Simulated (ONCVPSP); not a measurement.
# Md: related potentials compared, part 2 of 3

Aim: generate and test one potential in full, then change a few of its settings and see what happens to hardness, ghosts and transferability.

ONCVPSP 4.0.1; first potential revPBE, scalar-relativistic. Earlier steps stand in the parts before.

## (6) Now with reference 5d10 5f12.5 6s2 6p6 6d0.5 7s2; waves 6s+7s: rc 2.15 bohr, ncon 5, nbas 9, qcut …

In full, the change is: reference 5d10 5f12.5 6s2 6p6 6d0.5 7s2; waves 6s+7s: rc 2.15 bohr, ncon 5, nbas 9, qcut 5.4 1/bohr, 2 projectors; 5d+6d: rc 1.00 bohr, ncon 4, nbas 8, qcut 13.9 1/bohr, 2 projectors.

Md.dat

```
# ATOM AND REFERENCE CONFIGURATION
# atsym  z   nc   nv     iexc    psfile
  Md 101.00   12    6  -102130      upf
#
#   n    l    f
    1    0    2.00
    2    0    2.00
    2    1    6.00
    3    0    2.00
    3    1    6.00
    3    2   10.00
    4    0    2.00
    4    1    6.00
    4    2   10.00
    4    3   14.00
    5    0    2.00
    5    1    6.00
    5    2   10.00
    5    3   12.50
    6    0    2.00
    6    1    6.00
    6    2    0.50
    7    0    2.00
#
# PSEUDOPOTENTIAL AND OPTIMIZATION
# lmax
    3
#
#   l,   rc,      ep,       ncon, nbas, qcut
    0    2.15    0.00    5    9    5.40
    1    2.60    0.00    3    6    6.30
    2    1.00    0.00    4    8   13.90
    3    1.20    0.00    4    9   13.30
#
# LOCAL POTENTIAL
# lloc, lpopt,  rc(5),   dvloc0
    4    3    0.70    1.00
#
# VANDERBILT-KLEINMAN-BYLANDER PROJECTORs
# l, nproj, debl
    0    2    3.10
    1    2    1.60
    2    2    1.60
    3    2    1.30
#
# MODEL CORE CHARGE
# icmod, fcfact, rcfact
    1    0.40    0.00
#
# LOG DERIVATIVE ANALYSIS
# epsh1, epsh2, depsh
   -7.00    5.00    0.04
#
# OUTPUT GRID
# rlmax, drl
    6.00    0.01
#
# TEST CONFIGURATIONS
# ncnf
    4
# nvcnf
#   n    l    f
    6
    5    2   10.00
    5    3   13.00
    6    0    2.00
    6    1    6.00
    6    2    0.00
    7    0    2.00
#
    6
    5    2   10.00
    5    3   13.00
    6    0    2.00
    6    1    6.00
    6    2    0.00
    7    0    1.00
#
    6
    5    2   10.00
    5    3   13.00
    6    0    2.00
    6    1    6.00
    6    2    0.00
    7    0    0.00
#
    7
    5    2   10.00
    5    3   13.00
    6    0    2.00
    6    1    6.00
    6    2    0.00
    7    0    0.00
    7    1    1.00
#
```

Started as:

```sh
oncvpsp.x < Md.dat > Md.out
```

What the program wrote to Md.out (without the consistency checks and plot data):

```text
ONCVPSP  (Optimized Norm-Conservinng Vanderbilt PSeudopotential)
scalar-relativistic version 4.0.1

#   n    l    f        energy (Ha)
    1    0    2.00    -5.3910832E+03
    2    0    2.00    -1.0460437E+03
    2    1    6.00    -8.3410122E+02
    3    0    2.00    -2.7170550E+02
    3    1    6.00    -2.1418947E+02
    3    2   10.00    -1.7193776E+02
    4    0    2.00    -7.2851793E+01
    4    1    6.00    -5.4174485E+01
    4    2   10.00    -3.8070882E+01
    4    3   14.00    -2.1890375E+01
    5    0    2.00    -1.6848519E+01
    5    1    6.00    -1.0852846E+01
    5    2   10.00    -5.3128675E+00
    5    3   12.50    -2.9397519E-01
    6    0    2.00    -2.3661387E+00
    6    1    6.00    -9.9707335E-01
    6    2    0.50    -3.4659524E-02
    7    0    2.00    -1.6761813E-01

Reference configufation results
  iterations    39
  all-electron total energy (Ha)   -3.56545909D+04

Begin loop to  construct optimized pseudo wave functions
and semi-local pseudopoentials for all angular momenta

Calculating optimized projector #   1

 for l=   0

    Fraction of norm inside rc  0.978617
    Optimizing pswf for qcut=   5.41 a_B^-1,  ecut=  14.61 Ha
    Residual kinetic energy error=  9.61D-05 Ha

    Energy error per electron        Cutoff
         Ha          eV             Ha
         0.01000     0.27211        8.73
         0.00100     0.02721       11.86
         0.00010     0.00272       14.82
         0.00001     0.00027       46.19

Calculating optimized projector #   2

 for l=   0

    Fraction of norm inside rc  0.088058
    Optimizing pswf for qcut=   5.41 a_B^-1,  ecut=  14.61 Ha
    Residual kinetic energy error=  6.39D-05 Ha

    Energy error per electron        Cutoff
         Ha          eV             Ha
         0.01000     0.27211        5.72
         0.00100     0.02721       11.00
         0.00010     0.00272       14.13
         0.00001     0.00027       33.58

   Wellstate for l =  1  n =  8
     eigenvalue =   0.6029
     asymptotic potential =   1.1029
     half-point radius =  6.4235

Calculating optimized projector #   1

 for l=   1

    Fraction of norm inside rc  0.953554
    Optimizing pswf for qcut=   6.29 a_B^-1,  ecut=  19.80 Ha
    Residual kinetic energy error=  1.65D-08 Ha

    Energy error per electron        Cutoff
         Ha          eV             Ha
         0.01000     0.27211        5.34
         0.00100     0.02721        6.91
         0.00010     0.00272        8.44
         0.00001     0.00027       12.02

Calculating optimized projector #   2

 for l=   1

    Fraction of norm inside rc  0.121910
    Optimizing pswf for qcut=   6.29 a_B^-1,  ecut=  19.80 Ha
    Residual kinetic energy error=  8.43D-09 Ha

    Energy error per electron        Cutoff
         Ha          eV             Ha
         0.01000     0.27211        4.54
         0.00100     0.02721        6.23
         0.00010     0.00272       10.75
         0.00001     0.00027       14.26

Calculating optimized projector #   1

 for l=   2

    Fraction of norm inside rc  0.867967
    Optimizing pswf for qcut=  13.92 a_B^-1,  ecut=  96.83 Ha
    Residual kinetic energy error=  2.37D-06 Ha

    Energy error per electron        Cutoff
         Ha          eV             Ha
         0.01000     0.27211       52.56
         0.00100     0.02721       62.26
         0.00010     0.00272       69.92
         0.00001     0.00027       76.66

Calculating optimized projector #   2

 for l=   2

    Fraction of norm inside rc  0.014773
    Optimizing pswf for qcut=  13.92 a_B^-1,  ecut=  96.83 Ha
    Residual kinetic energy error=  7.96D-07 Ha

    Energy error per electron        Cutoff
         Ha          eV             Ha
         0.01000     0.27211       37.89
         0.00100     0.02721       50.45
         0.00010     0.00272       60.41
         0.00001     0.00027       68.39

   Wellstate for l =  3  n =  6
     eigenvalue =   1.0060
     asymptotic potential =   1.5060
     half-point radius =  3.7088

Calculating optimized projector #   1

 for l=   3

    Fraction of norm inside rc  0.694246
    Optimizing pswf for qcut=  13.30 a_B^-1,  ecut=  88.46 Ha
    Residual kinetic energy error=  1.30D-05 Ha

    Energy error per electron        Cutoff
         Ha          eV             Ha
         0.01000     0.27211       62.37
         0.00100     0.02721       73.01
         0.00010     0.00272       81.16
         0.00001     0.00027       91.49

Calculating optimized projector #   2

 for l=   3

    Fraction of norm inside rc  0.059571
    Optimizing pswf for qcut=  13.30 a_B^-1,  ecut=  88.46 Ha
    Residual kinetic energy error=  2.85D-06 Ha

    Energy error per electron        Cutoff
         Ha          eV             Ha
         0.01000     0.27211       52.27
         0.00100     0.02721       65.98
         0.00010     0.00272       76.27
         0.00001     0.00027       84.69

Construct Vanderbilt / Kleinmman-Bylander projectors

B matrix Hermiticity error, ll=   0
   1   2    2.7111E-04

  Orthonormal projector coefficients  2.8511E+01  1.6670E+00

B matrix Hermiticity error, ll=   1
   1   2   -1.5340E-04

  Orthonormal projector coefficients  1.8034E+01  7.4286E-01

B matrix Hermiticity error, ll=   2
   1   2    1.0323E-03

  Orthonormal projector coefficients  1.7524E+01  3.3991E+00

B matrix Hermiticity error, ll=   3
   1   2    2.7014E-04

  Orthonormal projector coefficients  8.6722E+00 -5.1836E+00

Model core correction analysis
  based on d2Exc/dn_idn_j

d2excae - all-electron derivatives

   -2.560557D-02   -1.643564D-02   -7.963326D-03   -3.647036D-03
   -4.840446D-04   -5.456403D-04
   -1.643575D-02   -1.579725D-02   -1.452741D-02   -1.025374D-02
   -2.012443D-03   -9.831796D-04
   -7.963278D-03   -1.451791D-02   -2.194232D-02   -1.694087D-02
   -2.728657D-03   -9.363359D-04
   -3.647236D-03   -1.024394D-02   -1.697073D-02   -1.999742D-02
   -5.881028D-03   -1.700009D-03
   -4.848451D-04   -2.186066D-03   -2.896376D-03   -6.609037D-03
   -4.123086D-03   -2.119700D-03
   -5.466739D-04   -1.262415D-03   -1.168832D-03   -2.832276D-03
   -2.810095D-03   -2.013503D-03

d2excps - pseudofunction derivatives with no core correction

   -3.635051D-02   -2.097168D-02   -1.515927D-02   -6.507302D-03
   -7.984453D-04   -1.057072D-03
   -2.097188D-02   -1.863001D-02   -1.663325D-02   -1.222789D-02
   -2.141450D-03   -1.081377D-03
   -1.515951D-02   -1.662385D-02   -1.849816D-02   -1.556601D-02
   -2.819309D-03   -7.873486D-04
   -6.507553D-03   -1.221815D-02   -1.559585D-02   -1.826027D-02
   -5.698565D-03   -1.718875D-03
   -7.992561D-04   -2.314999D-03   -2.986984D-03   -6.426570D-03
   -4.160714D-03   -2.142256D-03
   -1.058117D-03   -1.360527D-03   -1.019779D-03   -2.851325D-03
   -2.832400D-03   -2.018939D-03

rms 2nd derivative error    2.985097E-03

Polynomial model core charge

d2excps - pseudofunction derivatives with core correction

   -2.485609D-02   -1.647351D-02   -1.155455D-02   -5.595554D-03
   -4.955416D-04   -7.555393D-04
   -1.647360D-02   -1.644352D-02   -1.526258D-02   -1.176814D-02
   -2.049508D-03   -9.710365D-04
   -1.155457D-02   -1.525317D-02   -1.735110D-02   -1.520537D-02
   -2.726736D-03   -6.961477D-04
   -5.595776D-03   -1.175839D-02   -1.523521D-02   -1.813771D-02
   -5.683836D-03   -1.691985D-03
   -4.963407D-04   -2.223055D-03   -2.894413D-03   -6.411833D-03
   -4.151929D-03   -2.134123D-03
   -7.565734D-04   -1.250183D-03   -9.286287D-04   -2.824424D-03
   -2.824260D-03   -2.011226D-03

rms 2nd derivative error    1.403228E-03

Pseudoatom total energy -488.460317

Diagnostic tests using Vanderbilt-Kleinman-Bylander pseudopotentials
  1 or more projectors used as specified by nproj input data

   l    rcore       rmatch      e in        delta e   norm test  slope test

   0   2.1620452   2.2276896  -2.3661387   0.0000016   1.0002092   1.0001938
   0   2.1620452   2.2276896  -0.1676181   0.0000013   1.0000274   1.0000221

   1   2.6025685   2.6815882  -0.9970734   0.0000000   1.0001235   1.0001212
   1   2.6025685   2.6815882   0.6029266   0.0000140   1.0001350   1.0001350

   2   1.0053638   1.0358888  -5.3128675  -0.0000149   1.0005074   1.0005717
   2   1.0053638   1.0358888  -0.0346595   0.0000348   1.0005411   1.0004782

   3   1.2029918   1.2395172  -0.2939752  -0.0000484   1.0003150   1.0002418
   3   1.2029918   1.2395172   1.0060248  -0.0001397   1.0006226   1.0006226

 Testing for bound ghosts
   n   l    E NL Schr. Eq   E Basis Diag.   E Cutoff

       0                      -21.369666     75.27  WARNING - GHOST(-)
   1   0       -2.366137       -2.366115     75.27
   2   0       -0.167617       -0.146986     75.27

       1                      -12.151112     23.14  WARNING - GHOST(-)
   2   1       -0.997073       -0.996868     23.14

   3   2       -5.312882       -5.312871    342.47
   4   2       -0.034625        0.392034    342.47

   4   3       -0.294024       -0.289673    341.08

 Testing for highly-localized positive-energy ghosts
       l    <radius>/rc     E Basis Diag.   E Cutoff

       0        0.786877        3.501049     75.27  WARNING - GHOST(+)

Test configuration 0

   n   l     f        eae           eps        diff
   1   0  2.0000-5391.08324066
   2   0  2.0000-1046.04368023
   2   1  6.0000 -834.10122385
   3   0  2.0000 -271.70550201
   3   1  6.0000 -214.18947302
   3   2 10.0000 -171.93775541
   4   0  2.0000  -72.85179300
   4   1  6.0000  -54.17448469
   4   2 10.0000  -38.07088226
   4   3 14.0000  -21.89037504
   5   0  2.0000  -16.84851888
   5   1  6.0000  -10.85284604
   5   2 10.0000   -5.31286749   -5.31288236   -1.49D-05
   5   3 12.5000   -0.29397519   -0.29402360   -4.84D-05
   6   0  2.0000   -2.36613875   -2.36613710    1.65D-06
   6   1  6.0000   -0.99707335   -0.99707333    2.49D-08
   6   2  0.5000   -0.03465952   -0.03462476    3.48D-05
   7   0  2.0000   -0.16761813   -0.16761686    1.27D-06

    Total energies and differences
      AE_ref= -3.56545909D+04  AE_tst= -3.56545909D+04  dif=  0.00D+00
      PS_ref= -4.88460317D+02  PS_tst= -4.88460317D+02  dif= -1.15D-11
      PSP excitation error=  1.15D-11

Test configuration 1

   n   l     f        eae           eps        diff
   1   0  2.0000-5390.97214720
   2   0  2.0000-1045.92837826
   2   1  6.0000 -833.98605865
   3   0  2.0000 -271.58515117
   3   1  6.0000 -214.06907634
   3   2 10.0000 -171.81754041
   4   0  2.0000  -72.73186524
   4   1  6.0000  -54.05470563
   4   2 10.0000  -37.95108801
   4   3 14.0000  -21.77005786
   5   0  2.0000  -16.72947024
   5   1  6.0000  -10.73554180
   5   2 10.0000   -5.19906219   -5.20118839   -2.13D-03
   5   3 13.0000   -0.19702401   -0.19849802   -1.47D-03
   6   0  2.0000   -2.27794650   -2.27605302    1.89D-03
   6   1  6.0000   -0.92718861   -0.92570034    1.49D-03
   7   0  2.0000   -0.14735633   -0.14727662    7.97D-05

    Total energies and differences
      AE_ref= -3.56545909D+04  AE_tst= -3.56547033D+04  dif= -1.12D-01
      PS_ref= -4.88460317D+02  PS_tst= -4.88572155D+02  dif= -1.12D-01
      PSP excitation error= -5.72D-04

Test configuration 2

   n   l     f        eae           eps        diff
   1   0  2.0000-5391.22584007
   2   0  2.0000-1046.18119519
   2   1  6.0000 -834.23887702
   3   0  2.0000 -271.83721845
   3   1  6.0000 -214.32113554
   3   2 10.0000 -172.06961588
   4   0  2.0000  -72.98403460
   4   1  6.0000  -54.30689096
   4   2 10.0000  -38.20326448
   4   3 14.0000  -22.02215642
   5   0  2.0000  -16.98173377
   5   1  6.0000  -10.98799686
   5   2 10.0000   -5.45184048   -5.45453221   -2.69D-03
   5   3 13.0000   -0.45037554   -0.45201475   -1.64D-03
   6   0  2.0000   -2.53289800   -2.53082839    2.07D-03
   6   1  6.0000   -1.18149539   -1.17970774    1.79D-03
   7   0  1.0000   -0.35019471   -0.35004392    1.51D-04

    Total energies and differences
      AE_ref= -3.56545909D+04  AE_tst= -3.56544572D+04  dif=  1.34D-01
      PS_ref= -4.88460317D+02  PS_tst= -4.88325979D+02  dif=  1.34D-01
      PSP excitation error= -6.48D-04

Test configuration 3

psatom: WARNING lschvkbb convergence error n,l,iter=   4   2   3
ea(ii),et,emin,emax -3.462476E-02 -3.808724E-02 -3.808724E-02 -3.808724E-02
run_config: WARNING for fully non-local PS atom, stg. 1
 WARNING no output for configuration 4

Test configuration 4

psatom: WARNING lschvkbb convergence error n,l,iter=   4   2   3
ea(ii),et,emin,emax -3.462476E-02 -3.808724E-02 -3.808724E-02 -3.808724E-02
run_config: WARNING for fully non-local PS atom, stg. 1
 WARNING no output for configuration 5
```

Run time: 8.1 s. Hardware: 1 thread, shared host.

2 tests gave no usable energy difference (5d10 5f13 6s2 6p6 6d0 7s0; 5d10 5f13 6s2 6p6 6d0 7s0 7p1).

Energies count from the reference configuration 5d10 5f12.5 6s2 6p6 6d0.5 7s2; the error is all-electron less pseudo.

```tsv
valence configuration	charge	ΔE all-electron (eV)	error AE − PS (meV)
5d10 5f13 6s2 6p6 6d0 7s2	0	-3.059	-16
5d10 5f13 6s2 6p6 6d0 7s1	+1	3.638	-18
```

Compared with the first run, the loose cutoff stays at 73 Ha, the largest error in the tests that it solved is -18 meV (5d10 5f13 6s2 6p6 6d0 7s1) and a bound ghost remains (s, p).

[end of part 2 of 3]
